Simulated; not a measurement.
**C₂H₄SeSi: geometry optimisation**

The task: find the minimum of C₂H₄SeSi nearest to the start.

Program: an electronic-structure code. Level of theory: RKS B3LYP-D4/def2-TZVP. These are calculated values, not measurements.

## 1. The system as given

SMILES `C=C1[SiH2][Se]1`, 8 atoms, charge 0, spin multiplicity 1.

Atoms are counted from 1 here; the program's logs count them from 0.

Bond lengths: C1–C2 1.341 Å, C1–H5 1.102 Å, C1–H6 1.103 Å, C2–Si3 1.832 Å, C2–Se4 1.964 Å, Si3–Se4 2.286 Å, Si3–H7 1.499 Å, Si3–H8 1.499 Å. Angles: C2–C1–H5 122.6°, C2–C1–H6 119.9°, H5–C1–H6 117.5°, C1–C2–Si3 152.1°, C1–C2–Se4 133.9°, Si3–C2–Se4 73.9°, C2–Si3–Se4 55.7°, C2–Si3–H7 120.2°, C2–Si3–H8 120.1°, Se4–Si3–H7 118.3°, Se4–Si3–H8 118.4°, H7–Si3–H8 112.8°, C2–Se4–Si3 50.4°.

As a file:

```xyz
8

C    -0.5814    1.4956   -0.2169
C    -0.1608    0.2245   -0.2913
Si    0.5991   -1.2749    0.4368
Se   -0.1553   -1.1283   -1.7156
H    -1.0435    2.0194   -1.0698
H    -0.4700    2.0568    0.7257
H     2.0785   -1.3349    0.6686
H    -0.1746   -2.1153    1.4068
```

## 2. Relaxation

Input file input.yaml:

```yaml
crystal:
  periodic: [false, false, false]
  atoms:
    - { symbol: C, position_ang: [-0.581379, 1.495616, -0.216944] }
    - { symbol: C, position_ang: [-0.160846, 0.224534, -0.291272] }
    - { symbol: Si, position_ang: [0.59913, -1.274896, 0.436788] }
    - { symbol: Se, position_ang: [-0.155321, -1.128276, -1.715648] }
    - { symbol: H, position_ang: [-1.043472, 2.019366, -1.069833] }
    - { symbol: H, position_ang: [-0.470017, 2.056807, 0.725739] }
    - { symbol: H, position_ang: [2.078485, -1.334881, 0.66861] }
    - { symbol: H, position_ang: [-0.174579, -2.11527, 1.406759] }
basis:
  gaussian: { orbitals: def2-TZVP }
hamiltonian:
  xc: { name: B3LYP }
  dispersion: d4
output:
  forces: true
relax:
  f_tol: 0.003
  max_steps: 120
```

On the command line:

```sh
dft run input.yaml --threads 1 --pin off --max-ram 2560MiB --backend cpu --events-out ev --progress --plain --runs-dir out
```

The log of the run:

```text
Warning: RAYON_NUM_THREADS=1 ignored (pool sized by the plan → 1); use --threads N
The last accepted step is kept in <dir> (removed where the run ends without a failure and the disk answers)
Engine: dft, aarch64-unknown-linux-gnu
Functional definition: B3LYP
  parameter a0 = 0.2
  parameter ax = 0.72
  parameter ac = 0.81
  exchange = (1 - a0 - ax)*slater_x + ax*b88_x + a0*exact_x
  correlation = (1 - ac)*vwn_rpa_c + ac*lyp_c
1206 factors; their error is unknown
mean field evaluation 1: about -75355.1035 eV, gradient 7.1e1 eV
mean field evaluation 2: about -75279.4473 eV, gradient 1.5e2 eV
mean field evaluation 4: about -75367.1895 eV, gradient 1.4e1 eV
mean field evaluation 8: about -75367.7053 eV, gradient 1.6e-1 eV
mean field evaluation 16: about -75368.0518 eV, gradient 3.6e-3 eV
mean field -75368.05178865 eV, -2769.7248169327 hartree, gradient 1.5e-5 eV, S^2 0.000000; 0 other end points of the search recorded, 0 dependent functions left out
the calculation of the forces begins
reference -75368.05204278 eV, -2769.7248262717 hartree; 32, 32 occupied and 139, 139 virtual orbitals, 1206 factors
relax step   1: F+E_penalty+E_count = -75368.39023353 eV  Δ(F+E_penalty+E_count) = +0.000e0 eV  max|allowed force component| = 6.462e-1 eV/Å  Δτ_max = 0.0000 Å  (32 SCF iters, accepted)
these checks for a lower state are left out or cut short: starts, cluster_reference, orbital_swaps, neighbouring_geometries, increment
1206 factors; their error is unknown
mean field -75368.08703920 eV, -2769.7261123664 hartree, gradient 9.5e-6 eV, S^2 0.000000; 0 other end points of the search recorded, 0 dependent functions left out
the calculation of the forces begins
reference -75368.08729217 eV, -2769.7261216628 hartree; 32, 32 occupied and 139, 139 virtual orbitals, 1206 factors
relax step   2: F+E_penalty+E_count = -75368.42713987 eV  Δ(F+E_penalty+E_count) = -3.691e-2 eV  max|allowed force component| = 2.172e-1 eV/Å  Δτ_max = 0.0274 Å  (35 SCF iters, accepted)
these checks for a lower state are left out or cut short: starts, cluster_reference, orbital_swaps, neighbouring_geometries, increment
1206 factors; their error is unknown
mean field evaluation 32: about -75368.0903 eV, gradient 1.6e-4 eV
mean field -75368.09025417 eV, -2769.7262305144 hartree, gradient 9.4e-6 eV, S^2 0.000000; 0 other end points of the search recorded, 0 dependent functions left out
the calculation of the forces begins
reference -75368.09050662 eV, -2769.7262397918 hartree; 32, 32 occupied and 139, 139 virtual orbitals, 1206 factors
relax step   3: F+E_penalty+E_count = -75368.43103819 eV  Δ(F+E_penalty+E_count) = -3.898e-3 eV  max|allowed force component| = 9.520e-2 eV/Å  Δτ_max = 0.0116 Å  (36 SCF iters, accepted)
these checks for a lower state are left out or cut short: starts, cluster_reference, orbital_swaps, neighbouring_geometries, increment
1206 factors; their error is unknown
mean field -75368.09014697 eV, -2769.7262265748 hartree, gradient 9.6e-6 eV, S^2 0.000000; 0 other end points of the search recorded, 0 dependent functions left out
the calculation of the forces begins
reference -75368.09039939 eV, -2769.7262358510 hartree; 32, 32 occupied and 139, 139 virtual orbitals, 1206 factors
relax step   4: F+E_penalty+E_count = -75368.43086544 eV  Δ(F+E_penalty+E_count) = +1.728e-4 eV  max|allowed force component| = 9.486e-2 eV/Å  Δτ_max = 0.0152 Å  (34 SCF iters, rejected (line search))
these checks for a lower state are left out or cut short: starts, cluster_reference, orbital_swaps, neighbouring_geometries, increment
1206 factors; their error is unknown
mean field -75368.09088534 eV, -2769.7262537093 hartree, gradient 9.6e-6 eV, S^2 0.000000; 0 other end points of the search recorded, 0 dependent functions left out
the calculation of the forces begins
reference -75368.09113785 eV, -2769.7262629892 hartree; 32, 32 occupied and 139, 139 virtual orbitals, 1206 factors
relax step   5: F+E_penalty+E_count = -75368.43151864 eV  Δ(F+E_penalty+E_count) = -4.804e-4 eV  max|allowed force component| = 1.318e-2 eV/Å  Δτ_max = 0.0075 Å  (35 SCF iters, accepted)
these checks for a lower state are left out or cut short: starts, cluster_reference, orbital_swaps, neighbouring_geometries, increment
1206 factors; their error is unknown
mean field -75368.09086178 eV, -2769.7262528438 hartree, gradient 9.7e-6 eV, S^2 0.000000; 0 other end points of the search recorded, 0 dependent functions left out
the calculation of the forces begins
reference -75368.09111428 eV, -2769.7262621227 hartree; 32, 32 occupied and 139, 139 virtual orbitals, 1206 factors
relax step   6: F+E_penalty+E_count = -75368.43151969 eV  Δ(F+E_penalty+E_count) = -1.046e-6 eV  max|allowed force component| = 2.235e-2 eV/Å  Δτ_max = 0.0046 Å  (36 SCF iters, accepted)
these checks for a lower state are left out or cut short: starts, cluster_reference, orbital_swaps, neighbouring_geometries, increment
1206 factors; their error is unknown
mean field -75368.09089704 eV, -2769.7262541395 hartree, gradient 9.7e-6 eV, S^2 0.000000; 0 other end points of the search recorded, 0 dependent functions left out
the calculation of the forces begins
reference -75368.09114953 eV, -2769.7262634183 hartree; 32, 32 occupied and 139, 139 virtual orbitals, 1206 factors
relax step   7: F+E_penalty+E_count = -75368.43155600 eV  Δ(F+E_penalty+E_count) = -3.631e-5 eV  max|allowed force component| = 4.090e-3 eV/Å  Δτ_max = 0.0026 Å  (37 SCF iters, accepted)
these checks for a lower state are left out or cut short: starts, cluster_reference, orbital_swaps, neighbouring_geometries, increment
1206 factors; their error is unknown
mean field evaluation 64: about -75367.7443 eV, gradient 4.3e-1 eV
mean field -75368.09089450 eV, -2769.7262540459 hartree, gradient 9.7e-6 eV, S^2 0.000000; 0 other end points of the search recorded, 0 dependent functions left out
the calculation of the forces begins
reference -75368.09114698 eV, -2769.7262633246 hartree; 32, 32 occupied and 139, 139 virtual orbitals, 1206 factors
relax step   8: F+E_penalty+E_count = -75368.43155770 eV  Δ(F+E_penalty+E_count) = -1.703e-6 eV  max|allowed force component| = 1.668e-3 eV/Å  Δτ_max = 0.0006 Å  (37 SCF iters, accepted)
1206 factors; their error is unknown
mean field evaluation 96: about -75368.0909 eV, gradient 8.8e-5 eV
mean field -75368.09089450 eV, -2769.7262540459 hartree, gradient 9.7e-6 eV, S^2 0.000000; 1 other end points of the search recorded, 0 dependent functions left out
the calculation of the forces begins
reference -75368.09114698 eV, -2769.7262633246 hartree; 32, 32 occupied and 139, 139 virtual orbitals, 1206 factors
Total energy: -75368.43181019 eV, -2769.7387824664 hartree
Atom 0 at    -0.573399     1.479709    -0.210372 Å, force    -0.000415     0.001668     0.000203 eV/Å
Atom 1 at    -0.155100     0.227283    -0.266325 Å, force     0.000036     0.000055    -0.000310 eV/Å
Atom 2 at     0.592260    -1.266491     0.426328 Å, force     0.000334    -0.000722     0.000227 eV/Å
Atom 3 at    -0.155924    -1.123303    -1.708880 Å, force     0.000103    -0.000022     0.000034 eV/Å
Atom 4 at    -1.026126     1.987838    -1.053594 Å, force     0.000041    -0.001056    -0.000197 eV/Å
Atom 5 at    -0.470655     2.046626     0.708530 Å, force     0.000275    -0.000093     0.000292 eV/Å
Atom 6 at     2.047323    -1.318423     0.662269 Å, force    -0.000504     0.000082    -0.000057 eV/Å
Atom 7 at    -0.166377    -2.090239     1.386244 Å, force     0.000130     0.000087    -0.000192 eV/Å
Dipole moment:     0.083512     0.039806     0.297751 e Å
```

It took 2.5 min on 1 thread of Arm Neoverse N1, shared host; peak memory 0.41 GiB.

The steps of the relaxation:

| step | energy from step 1 (eV) | largest force component (eV/Å) |
| --- | --- | --- |
| 1 | 0.0000 | 0.6462 |
| 2 | -0.0369 | 0.2172 |
| 3 | -0.0408 | 0.0952 |
| 4 | -0.0406 | 0.0949 |
| 5 | -0.0413 | 0.0132 |
| 6 | -0.0413 | 0.0224 |
| 7 | -0.0413 | 0.0041 |
| 8 | -0.0413 | 0.0017 |

Bond lengths before and after, largest changes first:

| bond | before (Å) | after (Å) | change (Å) |
| --- | --- | --- | --- |
| C2–Si3 | 1.832 | 1.808 | -0.024 |
| Si3–H7 | 1.499 | 1.475 | -0.024 |
| Si3–H8 | 1.499 | 1.475 | -0.024 |
| C1–C2 | 1.341 | 1.322 | -0.019 |
| C1–H5 | 1.102 | 1.084 | -0.019 |
| Si3–Se4 | 2.286 | 2.267 | -0.019 |
| C1–H6 | 1.103 | 1.085 | -0.018 |
| C2–Se4 | 1.964 | 1.976 | +0.012 |

## 3. Results

| quantity | value |
| --- | --- |
| energy gained | 0.0413 eV |
| root mean square move | 0.027 Å |
| dipole moment | 1.50 D |

Bond lengths: C1–C2 1.322 Å, C1–H5 1.084 Å, C1–H6 1.085 Å, C2–Si3 1.808 Å, C2–Se4 1.976 Å, Si3–Se4 2.267 Å, Si3–H7 1.475 Å, Si3–H8 1.475 Å. Angles: C2–C1–H5 122.9°, C2–C1–H6 120.1°, H5–C1–H6 117.0°, C1–C2–Si3 153.8°, C1–C2–Se4 132.7°, Si3–C2–Se4 73.5°, C2–Si3–Se4 56.7°, C2–Si3–H7 119.9°, C2–Si3–H8 119.9°, Se4–Si3–H7 118.6°, Se4–Si3–H8 118.6°, H7–Si3–H8 112.6°, C2–Se4–Si3 49.9°. No frequencies were computed here.
